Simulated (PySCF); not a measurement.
# C4H6OSSi: NMR shifts, electronic excitations and K edges in gas and solvents, part 2 of 2

PySCF 2.14.0. Atoms count from 0. The steps go on from the part before.

### 6 Excited states and response: wB97X-D/def2-SVPD in benzene

The job: settings as JSON, then the geometry in Å.

```
{"job": {"kind": "uv", "xc": "wB97X-D", "basis": "def2-SVPD", "solvent": "benzene", "nstates": 6, "ntriplets": 0}, "charge": 0, "multiplicity": 1}
Si     2.548723     0.202631     0.373550
O      1.140933    -0.187110    -0.464323
C     -0.130781     0.013787    -0.102059
C     -1.242282    -0.386646    -0.795886
C     -2.448024    -0.011866    -0.136499
C     -2.242351     0.660172     1.035830
S     -0.559666     0.856695     1.364499
H      2.601492     1.674502     0.612553
H      2.575801    -0.516489     1.680207
H      3.655561    -0.238850    -0.510924
H     -1.177723    -0.927263    -1.739496
H     -3.443313    -0.235817    -0.523195
H     -2.978654     1.056564     1.732566
```

With the program's defaults for keys left out, this is: TDDFT wB97X-D/def2-SVPD, vertical, IEF-PCM benzene (non-equilibrium linear response), core orbitals frozen in the response.

What it wrote:

```text
coarse grid: 12400 points
cycle   1  E = -918.2916549725  dE =  1.253e+00  |g| = 6.091e-01  |ddm| = 5.886e+00
cycle   2  E = -918.2883386226  dE =  3.316e-03  |g| = 6.828e-01  |ddm| = 1.698e+00
cycle   3  E = -918.3724078923  dE = -8.407e-02  |g| = 5.998e-02  |ddm| = 8.002e-01
cycle   4  E = -918.3731090608  dE = -7.012e-04  |g| = 3.237e-02  |ddm| = 1.983e-01
cycle   5  E = -918.3733668105  dE = -2.577e-04  |g| = 1.027e-02  |ddm| = 8.273e-02
cycle   6  E = -918.3733948907  dE = -2.808e-05  |g| = 1.715e-03  |ddm| = 3.072e-02
cycle   7  E = -918.3733960683  dE = -1.178e-06  |g| = 7.785e-04  |ddm| = 6.867e-03
final grid: 111944 points
cycle   8  E = -918.4895553388  dE = -8.201e-05  |g| = 4.332e-03  |ddm| = 1.541e-01
cycle   9  E = -918.4895575484  dE = -2.210e-06  |g| = 3.406e-03  |ddm| = 2.301e-02
cycle  10  E = -918.4895602731  dE = -2.725e-06  |g| = 6.787e-04  |ddm| = 8.471e-03
cycle  11  E = -918.4895603941  dE = -1.210e-07  |g| = 2.871e-04  |ddm| = 1.910e-03
cycle  12  E = -918.4895604142  dE = -2.005e-08  |g| = 9.038e-05  |ddm| = 8.348e-04
cycle  13  E = -918.4895604171  dE = -2.927e-09  |g| = 2.885e-05  |ddm| = 3.238e-04
cycle  14  E = -918.4895604174  dE = -3.142e-10  |g| = 9.868e-06  |ddm| = 8.955e-05
converged SCF energy = -918.4895604174

Static polarisability (au): isotropic 107.308, principal 75.621 111.051 135.253

Singlet excitations
state   eV       nm        f      main configurations
  1   5.1841    239.2   0.00222   H->L+1 0.61, H->L 0.20, H->L+3 0.09
  2   5.3147    233.3   0.17735   H->L 0.74, H->L+1 0.22
  3   6.0047    206.5   0.02248   H-1->L 0.47, H-1->L+1 0.17, H-1->L+3 0.08
  4   6.0304    205.6   0.04983   H-1->L+1 0.40, H-1->L 0.29, H->L+6 0.09
  5   6.0958    203.4   0.00071   H->L+2 0.58, H-1->L+1 0.12, H->L+3 0.10
  6   6.7216    184.5   0.00400   H->L+5 0.64, H->L+3 0.15
```

Run time: 38 s. Hardware: 1 thread, shared host.

In short: HOMO -8.06 eV, LUMO 1.43 eV; lowest singlet 5.18 eV.

### 7 Excited states and response: wB97X-D/def2-SVPD in chloroform

The job, as its differences from that of step 6:

```diff
@@ -1,2 +1,2 @@
-{"job": {"kind": "uv", "xc": "wB97X-D", "basis": "def2-SVPD", "solvent": "benzene", "nstates": 6, "ntriplets": 0}, "charge": 0, "multiplicity": 1}
+{"job": {"kind": "uv", "xc": "wB97X-D", "basis": "def2-SVPD", "solvent": "chloroform", "nstates": 6, "ntriplets": 0}, "charge": 0, "multiplicity": 1}
 Si     2.548723     0.202631     0.373550
```

Level: TDDFT wB97X-D/def2-SVPD, vertical, IEF-PCM chloroform (non-equilibrium linear response), core orbitals frozen in the response.

What it wrote:

```text
coarse grid: 12400 points
cycle   1  E = -918.2933986116  dE =  1.252e+00  |g| = 6.077e-01  |ddm| = 5.887e+00
cycle   2  E = -918.2911625062  dE =  2.236e-03  |g| = 6.774e-01  |ddm| = 1.675e+00
cycle   3  E = -918.3737488792  dE = -8.259e-02  |g| = 5.957e-02  |ddm| = 8.005e-01
cycle   4  E = -918.3744483401  dE = -6.995e-04  |g| = 3.202e-02  |ddm| = 1.993e-01
cycle   5  E = -918.3747033331  dE = -2.550e-04  |g| = 9.749e-03  |ddm| = 8.195e-02
cycle   6  E = -918.3747288113  dE = -2.548e-05  |g| = 1.622e-03  |ddm| = 3.046e-02
cycle   7  E = -918.3747299376  dE = -1.126e-06  |g| = 7.875e-04  |ddm| = 7.005e-03
final grid: 111944 points
cycle   8  E = -918.4908712811  dE = -8.220e-05  |g| = 4.332e-03  |ddm| = 1.532e-01
cycle   9  E = -918.4908736964  dE = -2.415e-06  |g| = 3.308e-03  |ddm| = 2.257e-02
cycle  10  E = -918.4908762463  dE = -2.550e-06  |g| = 6.580e-04  |ddm| = 7.876e-03
cycle  11  E = -918.4908763587  dE = -1.124e-07  |g| = 2.878e-04  |ddm| = 1.885e-03
cycle  12  E = -918.4908763785  dE = -1.986e-08  |g| = 8.826e-05  |ddm| = 8.174e-04
cycle  13  E = -918.4908763813  dE = -2.764e-09  |g| = 2.668e-05  |ddm| = 3.135e-04
cycle  14  E = -918.4908763816  dE = -2.842e-10  |g| = 9.277e-06  |ddm| = 8.587e-05
converged SCF energy = -918.4908763816

Static polarisability (au): isotropic 117.015, principal 83.462 122.805 144.777

Singlet excitations
state   eV       nm        f      main configurations
  1   5.2165    237.7   0.00313   H->L+1 0.75
  2   5.3233    232.9   0.17194   H->L 0.89
  3   6.0261    205.7   0.04517   H-1->L 0.57, H-1->L+1 0.10, H->L+6 0.08
  4   6.0473    205.0   0.02382   H-1->L+1 0.32, H->L+2 0.20, H-1->L 0.20
  5   6.1085    203.0   0.00073   H->L+2 0.45, H-1->L+1 0.27
  6   6.7530    183.6   0.00446   H->L+5 0.69, H->L+3 0.12
```

Run time: 37 s. Hardware: 1 thread, shared host.

In short: HOMO -8.10 eV, LUMO 1.41 eV; lowest singlet 5.22 eV.

### 8 Core excitations: BHandHLYP/def2-SVPD+aug-pcX-1+pcseg-1

The job, as its differences from that of step 7:

```diff
@@ -1,2 +1,2 @@
-{"job": {"kind": "uv", "xc": "wB97X-D", "basis": "def2-SVPD", "solvent": "chloroform", "nstates": 6, "ntriplets": 0}, "charge": 0, "multiplicity": 1}
+{"job": {"kind": "xas", "xc": "BHandHLYP", "basis": {"default": "aug-pcX-1", "H": "pcseg-1", "Si": "def2-SVPD", "S": "def2-SVPD"}}, "charge": 0, "multiplicity": 1}
 Si     2.548723     0.202631     0.373550
```

Method: core-valence-separated TDA BHandHLYP/aug-pcX-1 H:pcseg-1 Si:def2-SVPD S:def2-SVPD, K edges, non-relativistic, gas phase.

What it wrote:

```text
coarse grid: 12400 points
cycle   1  E = -918.4060135803  dE =  1.279e+00  |g| = 5.966e-01  |ddm| = 5.379e+00
cycle   2  E = -918.4019154087  dE =  4.098e-03  |g| = 6.645e-01  |ddm| = 1.629e+00
cycle   3  E = -918.4795342712  dE = -7.762e-02  |g| = 6.052e-02  |ddm| = 8.269e-01
cycle   4  E = -918.4802786864  dE = -7.444e-04  |g| = 2.572e-02  |ddm| = 1.236e-01
cycle   5  E = -918.4804303439  dE = -1.517e-04  |g| = 1.044e-02  |ddm| = 5.689e-02
cycle   6  E = -918.4804571610  dE = -2.682e-05  |g| = 2.352e-03  |ddm| = 1.929e-02
cycle   7  E = -918.4804588611  dE = -1.700e-06  |g| = 6.005e-04  |ddm| = 4.916e-03
final grid: 111944 points
cycle   8  E = -918.5637223401  dE = -6.268e-05  |g| = 2.445e-03  |ddm| = 5.782e-02
cycle   9  E = -918.5637224248  dE = -8.470e-08  |g| = 1.906e-03  |ddm| = 6.997e-03
cycle  10  E = -918.5637232255  dE = -8.006e-07  |g| = 4.999e-04  |ddm| = 3.067e-03
cycle  11  E = -918.5637232776  dE = -5.213e-08  |g| = 1.616e-04  |ddm| = 8.721e-04
cycle  12  E = -918.5637232835  dE = -5.933e-09  |g| = 3.094e-05  |ddm| = 2.529e-04
cycle  13  E = -918.5637232838  dE = -2.401e-10  |g| = 1.229e-05  |ddm| = 5.812e-05
converged SCF energy = -918.5637232838

C K edge
   eV          f      from atoms
  283.368   0.05434   C4
  283.669   0.05254   C5
  283.743   0.05634   C3
  285.180   0.06881   C2
  285.412   0.03633   C5
  285.679   0.01253   C3
  285.853   0.01339   C3
  286.028   0.01597   C4
  286.150   0.00323   C3
  286.455   0.02194   C5
  286.468   0.00747   C4
  286.487   0.00541   C4
  286.818   0.00519   C3
  287.083   0.00057   C3
  287.103   0.04343   C2
  287.242   0.00075   C4
  287.400   0.00073   C4
  287.454   0.00164   C5
  287.518   0.00395   C3
  287.604   0.00183   C3

O K edge
   eV          f      from atoms
  533.087   0.01014   O1
  533.614   0.01148   O1
  534.616   0.00356   O1
  535.080   0.00958   O1
  535.121   0.00356   O1
  535.455   0.02806   O1
  535.726   0.00148   O1
  535.957   0.00356   O1
```

Run time: 31 s. Hardware: 1 thread, shared host.

### 9 Run by run: NMR shifts

Shifts (ppm) of some atoms, chosen among heavy atoms and hydrogens apart, with basis size and wall time:

| run | C2 | C4 | C5 | H11 | H12 | Si0 | O1 | functions | time |
| --- | --- | --- | --- | --- | --- | --- | --- | --- | --- |
| PBE0/pcSseg-1 in benzene | 170.2 | 131.3 | 118.4 | 6.94 | 6.43 | -28.7 | 98.4 | 163 | 32 s |
| PBE0/pcSseg-1 in chloroform | 170.6 | 131.8 | 119.1 | 7.00 | 6.53 | -28.0 | 100.9 | 163 | 27 s |

The continuum's effect on the ground state:

| solvent | ε | polarisation energy (Eh) | μ (D) |
| --- | --- | --- | --- |
| benzene | 2.27 | -0.0024 | 0.69 |
| chloroform | 4.71 | -0.0040 | 0.73 |

### 10 Run by run: electronic excitations

Excitations and ground-state properties, with basis size and wall time:

| run | lowest singlet (eV) | brightest (eV) | f | gap (eV) | α (Å³) | μ (D) | functions | time |
| --- | --- | --- | --- | --- | --- | --- | --- | --- |
| wB97X-D/def2-SVPD | 5.14 | 5.38 | 0.133 | 9.44 | 13.82 | 0.47 | 202 | 48 s |
| wB97X-D/def2-SVPD in benzene | 5.18 | 5.31 | 0.177 | 9.50 | 15.90 | 0.50 | 202 | 38 s |
| wB97X-D/def2-SVPD in chloroform | 5.22 | 5.32 | 0.172 | 9.51 | 17.34 | 0.52 | 202 | 37 s |

The continuum's effect on the ground state:

| solvent | ε | polarisation energy (Eh) | μ (D) |
| --- | --- | --- | --- |
| benzene | 2.27 | -0.0022 | 0.50 |
| chloroform | 4.71 | -0.0037 | 0.52 |

### 11 Outcome

What follows sums up all 2 parts.

| quantity | value |
| --- | --- |
| point group | C1 |
| rotational constants (main isotopes) | 4.73, 1.21, 0.98 GHz |
| 13C shifts against TMS (PBE0/pcSseg-1, benzene) | 170.2, 131.3, 118.4, 112.2 ppm |
| 1H shifts against TMS (PBE0/pcSseg-1, benzene, means over atoms taken as alike) | 6.94, 6.51, 6.43, 5.04 ppm |
| 29Si shifts against TMS (PBE0/pcSseg-1, benzene) | -28.7 ppm |
| 17O shifts against H2O (PBE0/pcSseg-1, benzene) | 98.4 ppm |
| 33S shifts against CS2 (PBE0/pcSseg-1, benzene) | 177 ppm |
| lowest singlet (wB97X-D/def2-SVPD) | 5.14 eV (241 nm), f = 0.001 |
| brightest single state of those computed | state 2, 5.38 eV, f = 0.133 |
| C K edge | first line 283.37 eV, strongest 285.18 eV (f = 0.069) |
| O K edge | first line 533.09 eV, strongest 535.46 eV (f = 0.028) |
| range of the shift of O1 | 98.4 to 100.9 ppm |
| range of the lowest singlet | 5.14 to 5.22 eV |

Relaxing lowered the energy by 0.151 eV in 7 steps; the close pair that moved most is Si0–O1, from 1.634 to 1.684 Å. No frequency check was run at this level, so the end point may be a saddle. At PBE0/pcSseg-1: The widest tensor belongs to S6: span 223 ppm, with a paramagnetic part of -739 ppm. NICS(1)zz of -23 ppm above the planar ring from C2 marks a diatropic (aromatic) ring current. The lowest singlet, at 5.14 eV, is HOMO→LUMO 0.79, HOMO→LUMO+3 0.11 and is dark; of the 6 states computed, the strongest absorption comes from state 2 at 5.38 eV. At the C edge the strongest single line lifts a 1s electron of C2 into LUMO+1 (weight 0.74), 1.8 eV above the first line. At the O edge the strongest single line lifts a 1s electron of O1 into several orbitals, led by LUMO+3 (weight 0.19), 2.4 eV above the first line. Absolute edge energies from this method are off by several eV; spacings are better. Across the 2 runs the shift of O1 moves most, between 98.4 (PBE0/pcSseg-1 in benzene) and 100.9 ppm (PBE0/pcSseg-1 in chloroform). Most of that comes from the computed reference, not from the atom's own shielding. The continuum holds electrostatics alone: no hydrogen bonds to the solvent, and the gas-phase geometry is kept. The lowest singlet runs from 5.14 eV (wB97X-D/def2-SVPD) to 5.22 eV (wB97X-D/def2-SVPD in chloroform), while the orbital gap spans 9.44 to 9.51 eV. The lowest state need not be the same one in every run.
